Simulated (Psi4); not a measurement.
# BH3O3 (B(OH)3): wB97M-V/def2-SVPD

Aim: the vertical ionisation energy of BH3O3 (B(OH)3) at wB97M-V/def2-SVPD, from 2 runs. 

The results are computed with Psi4 1.11.

1 further run of the same task is left out (set aside as unsound or not needed).

### Step 1. The molecule

The species is BH3O3 (7 atoms), meant as a singlet with charge 0. As SMILES, `OB(O)O`. The coordinates come from a GFN2-xTB relaxation. This is a higher conformer, about 20 kJ/mol above the lowest found by a separate search.

Bond lengths: B1–O2 1.350 Å, B1–O4 1.372 Å, B1–O6 1.357 Å, O2–H3 0.957 Å, O4–H5 0.955 Å, O6–H7 0.956 Å. Angles: O2–B1–O4 118.3°, O2–B1–O6 117.6°, O4–B1–O6 124.1°, B1–O2–H3 113.2°, B1–O4–H5 117.5°, B1–O6–H7 116.7°.

### Step 2. The energy at wB97M-V/def2-SVPD

job.py

```python
import psi4

psi4.set_memory(1600000000)
psi4.set_num_threads(1)
psi4.core.set_output_file('run.log', False)

molecule = psi4.geometry("""
0 1
B      0.33903576    -0.25046430    -0.14618921
O      2.81722260    -0.37713264    -0.73625620
H      3.68923672     1.18688029    -0.48993040
O     -0.60592178     2.00823085     0.70832604
H     -2.36370723     2.07463583     1.11452267
O     -1.06263079    -2.37846599    -0.43904007
H     -2.81321638    -2.26368403    -0.01145174
units au
symmetry c1
no_reorient
no_com
""")

psi4.set_options({
    'basis': 'def2-SVPD',
    'puream': True,
    'e_convergence': 1e-09,
    'd_convergence': 1e-08,
    'scf_type': 'pk',
    'dft_radial_points': 99,
    'dft_spherical_points': 590,
})

result = psi4.energy('wb97m-v')
print(f'total energy {result:.8f} hartree = {result * 27.211386:.5f} eV')
```

The run is started by

```
$ python job.py
```

run.log:

```text
[...]
  Running in c1 symmetry.
[...]
  Nuclear repulsion =  116.751213181587872
[...]
  Multiplicity = 1
[...]
  Nalpha       = 16
  Nbeta        = 16
[...]
    Number of basis functions: 113
[...]
   @RKS iter   1:  -251.94727098802451   -5.20848e-01   7.86013e-03 DIIS/ADIIS
[...]
   @RKS iter  11:  -252.24848675445324   -3.28839e-11   7.35395e-09 DIIS
[...]
    Orbital Energies [Eh]
    ---------------------
    Doubly Occupied:
       1A    -19.366962     2A    -19.362623     3A    -19.353022
       4A     -6.975778     5A     -1.178244     6A     -1.133426
       7A     -1.128876     8A     -0.714231     9A     -0.684297
      10A     -0.615823    11A     -0.547667    12A     -0.535099
      13A     -0.483394    14A     -0.460502    15A     -0.444759
      16A     -0.436130
[...]
  @RKS Final Energy:  -252.24848675445324
   => Energetics <=
    Nuclear Repulsion Energy =            116.7512131815878718
    One-Electron Energy =                -577.2301337100369665
    Two-Electron Energy =                 230.3995398387159526
    DFT Exchange-Correlation Energy =     -22.2994898183870056
    Empirical Dispersion Energy =           0.0000000000000000
    VV10 Nonlocal Energy =                  0.1303837536668795
    Total Energy =                       -252.2484867544532392
[...]
 Multipole Moments:
 ------------------------------------------------------------------------------------
     Multipole            Electronic (a.u.)      Nuclear  (a.u.)        Total (a.u.)
 ------------------------------------------------------------------------------------
 L = 1.  Multiply by 2.5417464519 to convert [e a0] to [Debye]
 Dipole X            :        -10.3210744            9.3968522           -0.9242223
 Dipole Y            :          6.8143782           -6.2334317            0.5809465
 Dipole Z            :          4.2235672           -3.8535674            0.3699998
 Magnitude           :                                                    1.1526428
[...]
```

The script printed:

```text
total energy -252.24848675 hartree = -6864.03094 eV
```

Wall time 91 s (1 thread of Intel Xeon 6975P-C (Granite Rapids), shared host); peak memory 0.82 GiB.

### Step 3. The doublet cation

input.in

```
memory 1600 mb

molecule {
  1 2
  B      0.179410    -0.132540    -0.077360
  O      1.490810    -0.199570    -0.389610
  H      1.952260     0.628070    -0.259260
  O     -0.320640     1.062710     0.374830
  H     -1.250820     1.097850     0.589780
  O     -0.562320    -1.258630    -0.232330
  H     -1.488690    -1.197890    -0.006060
  symmetry c1
}

set globals {
  basis def2-SVPD
  reference uks
  puream true
  e_convergence 1e-09
  d_convergence 1e-08
  scf_type pk
  dft_radial_points 99
  dft_spherical_points 590
  maxiter 200
}

e, wfn = energy('wb97m-v', return_wfn=True)
```

The run is started by

```
$ psi4 input.in input.out -n 1
```

input.out:

```text
[...]
  Running in c1 symmetry.
[...]
  Nuclear repulsion =  116.751213015521458
[...]
  Multiplicity = 2
[...]
  Nalpha       = 16
  Nbeta        = 15
[...]
    Number of basis functions: 113
[...]
   @UKS iter   1:  -251.61835939001600   -1.91937e-01   5.85730e-03 DIIS/ADIIS
[...]
   @UKS iter  39:  -251.79982817816671   -2.03215e-11   5.81025e-09 DIIS
[...]
   @S^2 Observed:                7.629481300E-01
[...]
    Orbital Energies [Eh]
    ---------------------
    Alpha Occupied:
       1A    -19.754962     2A    -19.668802     3A    -19.612142
       4A     -7.262505     5A     -1.523620     6A     -1.444904
       7A     -1.385186     8A     -1.038417     9A     -0.944174
      10A     -0.925784    11A     -0.878595    12A     -0.835899
      13A     -0.805723    14A     -0.777151    15A     -0.715838
      16A     -0.703566
    Alpha Virtual:
      17A     -0.161124    18A     -0.119640    19A     -0.099507
      20A     -0.073757    21A     -0.068108    22A     -0.056776
      23A     -0.032090    24A     -0.014964    25A     -0.001187
[...]
  @UKS Final Energy:  -251.79982817816671
   => Energetics <=
    Nuclear Repulsion Energy =            116.7512130155214578
    One-Electron Energy =                -567.8070957303698378
    Two-Electron Energy =                 221.2276109335795695
    DFT Exchange-Correlation Energy =     -22.0991376305174043
    Empirical Dispersion Energy =           0.0000000000000000
    VV10 Nonlocal Energy =                  0.1275812336195512
    Total Energy =                       -251.7998281781667060
[...]
 Multipole Moments:
 ------------------------------------------------------------------------------------
     Multipole            Electronic (a.u.)      Nuclear  (a.u.)        Total (a.u.)
 ------------------------------------------------------------------------------------
 L = 1.  Multiply by 2.5417464519 to convert [e a0] to [Debye]
 Dipole X            :          0.9292136           -1.2355486           -0.3063350
 Dipole Y            :         -0.5177332            0.8385729            0.3208396
 Dipole Z            :         -0.3541283            0.5119870            0.1578586
 Magnitude           :                                                    0.4708488
[...]
```

It took 5.9 min on 1 thread of Intel Xeon 6975P-C (Granite Rapids), shared host; peak memory 0.82 GiB.

### Step 4. Summary of results

At wB97M-V/def2-SVPD:

| quantity | value |
| --- | --- |
| singlet BH3O3: total energy | -252.24849 Eh |
| singlet BH3O3: dipole moment | 2.93 D |
| singlet BH3O3: HOMO energy | -11.87 eV |
| singlet BH3O3: LUMO energy | 0.46 eV |
| singlet BH3O3: HOMO–LUMO gap | 12.33 eV |
| doublet cation: total energy | -251.79983 Eh |
| doublet cation: HOMO energy (highest over α and β) | -18.18 eV |
| doublet cation: LUMO energy (lowest over α and β) | -12.56 eV |
| doublet cation: ⟨S²⟩ | 0.763 |
| vertical ionisation energy (to the doublet cation) | 12.209 eV |

In words: The vertical ionisation energy comes to 12.21 eV (1178 kJ/mol). −ε(HOMO) before ionisation, 11.87 eV, is 0.34 eV below this ionisation energy.
